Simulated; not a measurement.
# [C4H6CrS4]+ (SMILES CC1[S][Cr+]2([S]C(C)=[S]->2)<-[S]=1), step by step

We compute a geometry optimisation (UHF/STO-3G), then the harmonic vibrations of [C4H6CrS4]+. 

Program for the calculation: unnamed code.

### 1 Starting point

The species is [C4H6CrS4]+ (15 atoms), meant as a quartet with charge +1. As SMILES, `CC1[S][Cr+]2([S]C(C)=[S]->2)<-[S]=1`. Geometry: a GFN2-xTB relaxation, a rough one for these elements and not checked as a minimum. This is one conformer, not always the lowest. The run starts from this shape.

Bond lengths: Cr1–S2 2.310 Å, S2–C3 1.704 Å, C3–C4 1.471 Å, Cr1–S5 2.366 Å, C3–S5 1.683 Å, Cr1–S9 2.308 Å, S9–C10 1.705 Å, C10–C11 1.471 Å, Cr1–S12 2.368 Å, C10–S12 1.682 Å, C4–H6 1.088 Å, C4–H7 1.091 Å, C4–H8 1.094 Å, C11–H13 1.088 Å, C11–H14 1.092 Å, C11–H15 1.092 Å. Some angles: Cr1–S2–C3 86.5°, S2–Cr1–S5 74.6°, S2–Cr1–S9 114.7°, S2–Cr1–S12 107.5°, S5–Cr1–S9 109.0°, S5–Cr1–S12 174.8°, S9–Cr1–S12 74.6°, S2–C3–C4 122.6°, S2–C3–S5 113.7°, C4–C3–S5 123.7°.

### 2 A structure relaxation at UHF/STO-3G (run 1)

Input file molecule.yaml:

```yaml
basis:
  gaussian: {orbitals: STO-3G}
crystal:
  periodic: [false, false, false]
  atoms:
    - symbol: Cr
      position_ang: [0.002650, 0.994550, -0.155910]
    - symbol: S
      position_ang: [-1.522810, -0.456280, -1.107720]
    - symbol: C
      position_ang: [-2.650700, 0.162050, 0.009450]
    - symbol: C
      position_ang: [-4.052660, -0.280690, 0.047450]
    - symbol: S
      position_ang: [-2.010470, 1.326340, 1.042280]
    - symbol: H
      position_ang: [-4.540670, 0.055910, 0.959810]
    - symbol: H
      position_ang: [-4.114870, -1.366130, -0.038740]
    - symbol: H
      position_ang: [-4.597270, 0.130000, -0.807480]
    - symbol: S
      position_ang: [1.549080, -0.006860, 1.233970]
    - symbol: C
      position_ang: [2.656720, 0.153470, -0.052390]
    - symbol: C
      position_ang: [4.052280, -0.300140, 0.042760]
    - symbol: S
      position_ang: [1.996930, 0.866000, -1.425360]
    - symbol: H
      position_ang: [4.590150, -0.097850, -0.880640]
    - symbol: H
      position_ang: [4.083000, -1.371180, 0.255890]
    - symbol: H
      position_ang: [4.558620, 0.190840, 0.876630]
output: {orbitals: {seedname: orbitals}}
hamiltonian: {xc: hf}
relax: {f_tol: 0.002}
total_charge: 1
magnetization: {spin_polarized: true, initial_magnetization: 3}
```

Command:

```
$ dft run molecule.yaml --threads 8 --pin off --max-ram 17400MiB --events-out events.jsonl --progress --plain --runs-dir runs
```

The program printed:

```text
Warning: RAYON_NUM_THREADS=8 ignored (pool sized by the plan → 8); use --threads N
The last accepted step is kept in runs//last_step.txt (removed where the run ends without a failure and the disk answers)
Functional definition: HF
  name "HF"
  exchange = exact_x
  correlation = 0
1140 factors; integrals over basis functions are off by at most 8.2e-5 eV
mean field evaluation 1: about -74981.6532 eV, gradient 7.9e1 eV
mean field evaluation 2: about -74981.9700 eV, gradient 7.9e1 eV
mean field evaluation 4: about -75010.2221 eV, gradient 6.3e1 eV
mean field evaluation 8: about -75043.6178 eV, gradient 2.2e1 eV
mean field evaluation 16: about -75053.9621 eV, gradient 1.7e0 eV
mean field evaluation 32: about -75055.9623 eV, gradient 2.4e-5 eV
mean field evaluation 64: about -75055.5572 eV, gradient 5.9e-1 eV
mean field evaluation 96: about -75055.4457 eV, gradient 2.3e0 eV
mean field evaluation 128: about -75055.2569 eV, gradient 7.5e-1 eV
mean field evaluation 160: about -75049.6695 eV, gradient 4.7e0 eV
mean field evaluation 192: about -75048.2335 eV, gradient 4.4e0 eV
mean field evaluation 224: about -75043.4773 eV, gradient 2.2e1 eV
mean field evaluation 256: about -75047.8027 eV, gradient 7.6e0 eV
mean field -75055.96233173 eV, -2758.2557409326 hartree, gradient 7.9e-6 eV, S^2 3.793022; 2 other end points of the search recorded, 0 dependent functions left out
the calculation of the forces begins
reference -75055.96233173 eV, -2758.2557409326 hartree; 60, 57 occupied and 20, 23 virtual orbitals, 1140 factors
relax step   1: F+E_penalty+E_count = -75055.96233173 eV  Δ(F+E_penalty+E_count) = +0.000e0 eV  max|allowed force component| = 2.837e0 eV/Å  Δτ_max = 0.0000 Å  (479 SCF iters, accepted)
these checks for a lower state are left out or cut short: starts, cluster_reference, orbital_swaps, neighbouring_geometries, increment
1140 factors; integrals over basis functions are off by at most 8.3e-5 eV
mean field -75056.23778482 eV, -2758.2658636469 hartree, gradient 1.2e-5 eV, S^2 3.787435; 0 other end points of the search recorded, 0 dependent functions left out
the calculation of the forces begins
reference -75056.23778482 eV, -2758.2658636469 hartree; 60, 57 occupied and 20, 23 virtual orbitals, 1140 factors
relax step   2: F+E_penalty+E_count = -75056.23778482 eV  Δ(F+E_penalty+E_count) = -2.755e-1 eV  max|allowed force component| = 6.895e-1 eV/Å  Δτ_max = 0.1455 Å  (81 SCF iters, accepted)
these checks for a lower state are left out or cut short: starts, cluster_reference, orbital_swaps, neighbouring_geometries, increment
1140 factors; integrals over basis functions are off by at most 7.9e-5 eV
mean field -75056.25121456 eV, -2758.2663571806 hartree, gradient 8.8e-6 eV, S^2 3.788222; 0 other end points of the search recorded, 0 dependent functions left out
the calculation of the forces begins
reference -75056.25121456 eV, -2758.2663571806 hartree; 60, 57 occupied and 20, 23 virtual orbitals, 1140 factors
relax step   3: F+E_penalty+E_count = -75056.25121456 eV  Δ(F+E_penalty+E_count) = -1.343e-2 eV  max|allowed force component| = 7.215e-1 eV/Å  Δτ_max = 0.0907 Å  (80 SCF iters, accepted)
[... from here on, the SCF cycles and remarks between the steps are left out ...]
relax step   4: F+E_penalty+E_count = -75056.29228287 eV  Δ(F+E_penalty+E_count) = -4.107e-2 eV  max|allowed force component| = 4.037e-1 eV/Å  Δτ_max = 0.0595 Å  (83 SCF iters, accepted)
relax step   5: F+E_penalty+E_count = -75056.29909656 eV  Δ(F+E_penalty+E_count) = -6.814e-3 eV  max|allowed force component| = 3.786e-1 eV/Å  Δτ_max = 0.0832 Å  (86 SCF iters, accepted)
relax step   6: F+E_penalty+E_count = -75056.30728413 eV  Δ(F+E_penalty+E_count) = -8.188e-3 eV  max|allowed force component| = 1.943e-1 eV/Å  Δτ_max = 0.0404 Å  (74 SCF iters, accepted)
relax step   7: F+E_penalty+E_count = -75056.31669955 eV  Δ(F+E_penalty+E_count) = -9.415e-3 eV  max|allowed force component| = 1.418e-1 eV/Å  Δτ_max = 0.0943 Å  (84 SCF iters, accepted)
relax step   8: F+E_penalty+E_count = -75056.32578135 eV  Δ(F+E_penalty+E_count) = -9.082e-3 eV  max|allowed force component| = 4.814e-1 eV/Å  Δτ_max = 0.1950 Å  (80 SCF iters, accepted)
relax step   9: F+E_penalty+E_count = -75056.36095470 eV  Δ(F+E_penalty+E_count) = -3.517e-2 eV  max|allowed force component| = 1.166e-1 eV/Å  Δτ_max = 0.2000 Å  (137 SCF iters, accepted)
relax step  10: F+E_penalty+E_count = -75056.37582621 eV  Δ(F+E_penalty+E_count) = -1.487e-2 eV  max|allowed force component| = 3.915e-1 eV/Å  Δτ_max = 0.1937 Å  (81 SCF iters, accepted)
relax step  11: F+E_penalty+E_count = -75056.36818418 eV  Δ(F+E_penalty+E_count) = +7.642e-3 eV  max|allowed force component| = 6.641e-1 eV/Å  Δτ_max = 0.1922 Å  (86 SCF iters, rejected (line search))
relax step  12: F+E_penalty+E_count = -75056.39307199 eV  Δ(F+E_penalty+E_count) = -1.725e-2 eV  max|allowed force component| = 1.951e-1 eV/Å  Δτ_max = 0.0961 Å  (79 SCF iters, accepted)
relax step  13: F+E_penalty+E_count = -75056.40251156 eV  Δ(F+E_penalty+E_count) = -9.440e-3 eV  max|allowed force component| = 8.544e-2 eV/Å  Δτ_max = 0.1000 Å  (83 SCF iters, accepted)
relax step  14: F+E_penalty+E_count = -75056.40708190 eV  Δ(F+E_penalty+E_count) = -4.570e-3 eV  max|allowed force component| = 2.038e-1 eV/Å  Δτ_max = 0.1457 Å  (86 SCF iters, accepted)
relax step  15: F+E_penalty+E_count = -75056.40783870 eV  Δ(F+E_penalty+E_count) = -7.568e-4 eV  max|allowed force component| = 1.891e-1 eV/Å  Δτ_max = 0.0262 Å  (124 SCF iters, accepted)
relax step  16: F+E_penalty+E_count = -75056.40916476 eV  Δ(F+E_penalty+E_count) = -1.326e-3 eV  max|allowed force component| = 9.166e-2 eV/Å  Δτ_max = 0.0216 Å  (77 SCF iters, accepted)
relax step  17: F+E_penalty+E_count = -75056.40981132 eV  Δ(F+E_penalty+E_count) = -6.466e-4 eV  max|allowed force component| = 3.845e-2 eV/Å  Δτ_max = 0.0206 Å  (95 SCF iters, accepted)
relax step  18: F+E_penalty+E_count = -75056.41000625 eV  Δ(F+E_penalty+E_count) = -1.949e-4 eV  max|allowed force component| = 2.284e-2 eV/Å  Δτ_max = 0.0116 Å  (81 SCF iters, accepted)
relax step  19: F+E_penalty+E_count = -75056.41001167 eV  Δ(F+E_penalty+E_count) = -5.418e-6 eV  max|allowed force component| = 1.650e-2 eV/Å  Δτ_max = 0.0016 Å  (84 SCF iters, accepted)
relax step  20: F+E_penalty+E_count = -75056.41006391 eV  Δ(F+E_penalty+E_count) = -5.224e-5 eV  max|allowed force component| = 7.927e-3 eV/Å  Δτ_max = 0.0067 Å  (75 SCF iters, accepted)
relax step  21: F+E_penalty+E_count = -75056.41007859 eV  Δ(F+E_penalty+E_count) = -1.468e-5 eV  max|allowed force component| = 5.263e-3 eV/Å  Δτ_max = 0.0051 Å  (81 SCF iters, accepted)
relax step  22: F+E_penalty+E_count = -75056.41008207 eV  Δ(F+E_penalty+E_count) = -3.480e-6 eV  max|allowed force component| = 3.605e-3 eV/Å  Δτ_max = 0.0027 Å  (83 SCF iters, accepted)
relax step  23: F+E_penalty+E_count = -75056.41008305 eV  Δ(F+E_penalty+E_count) = -9.838e-7 eV  max|allowed force component| = 2.683e-3 eV/Å  Δτ_max = 0.0013 Å  (85 SCF iters, accepted)
these checks for a lower state are left out or cut short: starts, cluster_reference, orbital_swaps, neighbouring_geometries, increment
1140 factors; integrals over basis functions are off by at most 8.3e-5 eV
mean field -75056.41008379 eV, -2758.2721955174 hartree, gradient 6.0e-6 eV, S^2 3.811417; 0 other end points of the search recorded, 0 dependent functions left out
the calculation of the forces begins
reference -75056.41008379 eV, -2758.2721955174 hartree; 60, 57 occupied and 20, 23 virtual orbitals, 1140 factors
relax step  24: F+E_penalty+E_count = -75056.41008379 eV  Δ(F+E_penalty+E_count) = -7.398e-7 eV  max|allowed force component| = 1.396e-3 eV/Å  Δτ_max = 0.0006 Å  (84 SCF iters, accepted)
1140 factors; integrals over basis functions are off by at most 8.3e-5 eV
mean field evaluation 544: about -75033.3766 eV, gradient 4.0e1 eV
mean field evaluation 576: about -75056.3998 eV, gradient 2.3e-6 eV
mean field evaluation 608: about -75056.3372 eV, gradient 2.9e-1 eV
mean field evaluation 640: about -75056.2320 eV, gradient 8.5e-1 eV
mean field evaluation 672: about -75055.7504 eV, gradient 6.6e-1 eV
mean field evaluation 704: about -75048.1111 eV, gradient 1.4e1 eV
mean field evaluation 736: about -75046.0989 eV, gradient 1.1e1 eV
mean field evaluation 768: about -74564.7272 eV, gradient 1.8e2 eV
mean field evaluation 800: about -75051.9925 eV, gradient 2.4e-2 eV
mean field -75056.41008379 eV, -2758.2721955174 hartree, gradient 8.4e-6 eV, S^2 3.811417; 5 other end points of the search recorded, 0 dependent functions left out
the calculation of the forces begins
reference -75056.41008379 eV, -2758.2721955174 hartree; 60, 57 occupied and 20, 23 virtual orbitals, 1140 factors
Total energy: -75056.41008379 eV, -2758.2721955174 hartree
Atom 0 at     0.000090     0.014321    -0.000297 Å, force     0.000953     0.001062    -0.000137 eV/Å
Atom 1 at    -1.788751    -0.251552    -1.421311 Å, force    -0.000365     0.000064     0.001397 eV/Å
Atom 2 at    -2.700171     0.013376    -0.009759 Å, force     0.000885     0.000451    -0.000954 eV/Å
Atom 3 at    -4.223912     0.002976    -0.030674 Å, force     0.000325     0.000103     0.000132 eV/Å
Atom 4 at    -1.815645     0.277843     1.400922 Å, force    -0.000723    -0.000732    -0.000175 eV/Å
Atom 5 at    -4.633478     0.267653     0.939877 Å, force     0.000154     0.000064    -0.000080 eV/Å
Atom 6 at    -4.569531    -0.993064    -0.308289 Å, force    -0.000013    -0.000060     0.000286 eV/Å
Atom 7 at    -4.584705     0.702095    -0.784080 Å, force     0.000021    -0.000301    -0.000115 eV/Å
Atom 8 at     1.789760     0.283018     1.420721 Å, force     0.000079    -0.000932    -0.000947 eV/Å
Atom 9 at     2.700423     0.016361     0.010380 Å, force    -0.001339     0.000511     0.000681 eV/Å
Atom 10 at     4.223899    -0.004967     0.033350 Å, force    -0.000430    -0.000575    -0.000500 eV/Å
Atom 11 at     1.815187    -0.248196    -1.401185 Å, force     0.000512    -0.000080     0.000099 eV/Å
Atom 12 at     4.632514     0.147732    -0.961869 Å, force    -0.000082    -0.000237     0.000158 eV/Å
Atom 13 at     4.548994    -0.980733     0.398324 Å, force    -0.000044     0.000465     0.000320 eV/Å
Atom 14 at     4.605306     0.753166     0.713889 Å, force     0.000067     0.000198    -0.000164 eV/Å
Dipole moment:     0.000099    -0.022404     0.002175 e Å
```

It took 92 s on 8 threads of AMD EPYC 7R43 (Zen 3), shared host; peak memory 0.44 GiB.

The path in brief:

| step | energy from the first frame kept (eV) | largest force (eV/Å) |
| --- | --- | --- |
| 1 | 0.0000 | 2.9554 |
| 2 | -0.2755 | 0.7010 |
| 3 | -0.2889 | 0.9128 |
| 4 | -0.3300 | 0.4312 |
| 5 | -0.3368 | 0.3790 |
| 6 | -0.3450 | 0.1947 |
| 7 | -0.3544 | 0.1804 |
| 8 | -0.3634 | 0.5054 |
| 9 | -0.3986 | 0.1299 |
| 10 | -0.4135 | 0.4015 |
| 11 | -0.4059 | 0.7106 |
| 12 | -0.4307 | 0.1995 |
| 13 | -0.4402 | 0.0932 |
| 14 | -0.4448 | 0.2377 |
| 15 | -0.4455 | 0.2042 |
| 16 | -0.4468 | 0.0935 |
| 17 | -0.4475 | 0.0483 |
| 18 | -0.4477 | 0.0285 |
| 19 | -0.4477 | 0.0201 |
| 20 | -0.4477 | 0.0089 |
| 21 | -0.4477 | 0.0055 |
| 22 | -0.4478 | 0.0040 |
| 23 | -0.4478 | 0.0032 |
| 24 | -0.4478 | 0.0016 |

After the run. Bond lengths: Cr1–S2 2.300 Å, S2–C3 1.701 Å, C3–C4 1.524 Å, Cr1–S5 2.309 Å, C3–S5 1.686 Å, Cr1–S9 2.301 Å, S9–C10 1.700 Å, C10–C11 1.524 Å, Cr1–S12 2.308 Å, C10–S12 1.687 Å, C4–H6 1.086 Å, C4–H7 1.090 Å, C4–H8 1.089 Å, C11–H13 1.087 Å, C11–H14 1.091 Å, C11–H15 1.088 Å. Some angles: Cr1–S2–C3 83.5°, S2–Cr1–S5 77.1°, S2–Cr1–S9 179.9°, S2–Cr1–S12 102.9°, S5–Cr1–S9 102.9°, S5–Cr1–S12 180.0°, S9–Cr1–S12 77.1°, S2–C3–C4 121.6°, S2–C3–S5 116.0°, C4–C3–S5 122.5°.

[end of part 1 of 2]
